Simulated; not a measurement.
# MnSb, rocksalt type: one geometry, two states

Aim: solve MnSb, rocksalt type (a known structure type filled with other elements, at an estimated volume) from each of its saved states, at one geometry and mesh, and see which is lowest and how they differ.

Method: DFT, LDA, with U_eff = 5.92 eV on Mn d, plane waves, PAW.

## Step 1: The system as given

Symmetry: Fm-3m, No. 225, cubic system. Conventional cell: a = 5.583 Å, b = 5.583 Å, c = 5.583 Å, α = 90.00°, β = 90.00°, γ = 90.00°. Around Mn (site symmetry m-3m) lie 6 Sb at 2.79 Å. Sb (site symmetry m-3m) is surrounded by 6 Mn at 2.79 Å.

Coordinates:

```
Mn Sb
1.0
     5.58324    2.79162    2.79162
     2.79162    5.58324    2.79162
     2.79162    2.79162    5.58324
Mn Sb
2 2
Cartesian
  0.0000 0.0000 0.0000
  5.5832 5.5832 5.5832
  2.7916 2.7916 2.7916
  8.3749 8.3749 8.3749
```

The states: A, Mn1 up, Mn2 down (collinear spin); B, Mn1 up, Mn2 up (collinear spin). Each run reads its own saved solution as saved_state.

## Step 2: State A: the run

Contents of input.yaml:

```yaml
crystal:
  lattice:
    - [5.583236, 2.791618, 2.791618]
    - [2.791618, 5.583236, 2.791618]
    - [2.791618, 2.791618, 5.583236]
  atoms:
    - { symbol: Mn, position: [0.0, 0.0, 0.0], spin: 4.0 }
    - { symbol: Mn, position: [0.5, 0.5, 0.5], spin: -4.0 }
    - { symbol: Sb, position: [0.25, 0.25, 0.25] }
    - { symbol: Sb, position: [0.75, 0.75, 0.75] }
kpoints:
  mp_grid: { grid: [6, 6, 6], shift: [0, 0, 0] }
magnetization:
  spin_polarized: true
scf:
  occupations: { method: fermi_dirac, width: 0.0792 }
  lower_state_search: "off"
  max_iter: 200
hamiltonian:
  pseudopotentials: { kind: paw }
  xc: lda
  hubbard:
    projectors: all-electron-ortho-atomic
    sites: [{ species: Mn, l: d, u_eff: 5.92 }]
basis:
  ecutwfc: 420
  fft_grid_basis: typed
output:
  forces: true
  stress: true
  eigenvalues: true
  bader: true
  populations: true
  elf: true
  write_potential: true
  volumetric_format: npy
  dos:
    e_range: [-12, 8]
    de: 0.05
    projected: { site_lists: { Mn: [Mn], Sb: [Sb] } }
checkpoint:
  read: saved_state
```

## Step 4: State B: the run

Changes to input.yaml since step 2:

```diff
@@ -7,3 +7,3 @@
     - { symbol: Mn, position: [0.0, 0.0, 0.0], spin: 4.0 }
-    - { symbol: Mn, position: [0.5, 0.5, 0.5], spin: -4.0 }
+    - { symbol: Mn, position: [0.5, 0.5, 0.5], spin: 4.0 }
     - { symbol: Sb, position: [0.25, 0.25, 0.25] }
@@ -12,2 +12,13 @@
   mp_grid: { grid: [6, 6, 6], shift: [0, 0, 0] }
+  band_path:
+    path:
+      - [0.0, 0.0, 0.0]
+      - [0.5, 1.0, 0.5]
+      - [0.875, 1.25, 0.875]
+      - [1.125, 1.125, 0.75]
+      - [0.0, 0.0, 0.0]
+      - [1.0, 1.0, 1.0]
+      - [1.0, 1.25, 0.75]
+      - [0.5, 1.0, 0.5]
+    npoints: 8
 magnetization:
```

(Steps that only read results are left out.)

Before running it: what results should come out? Wanted: for each run, free energy; largest site moment; size of the net moment; gap; pressure; largest force.

**Answer**, as computed:

| state | free energy (meV/atom) | largest site moment (μB) | size of the net moment (μB/cell) | gap (eV) | pressure (GPa) | largest force (eV/Å) | SCF cycles |
| --- | --- | --- | --- | --- | --- | --- | --- |
| A | 129.2 | 4.40 | 0.00 | metal | 6.1 | 0.00 | 6 |
| B | 0.0 | 4.36 | 8.48 | metal | 4.0 | 0.00 | 7 |

**Reading.** State B lies lowest, 129.2 meV per atom under state A. At the same volume their pressures differ by 2.1 GPa. Every run converged, so convergence alone does not show that a state is the lowest.

Keep in mind: the k mesh is coarse for a cell without a gap.

Timing: of two timed runs behind this (inputs of 4 atoms), the shorter took 48 s of wall time and the longer 60 s, on one thread (processor not recorded). The program was a development build.
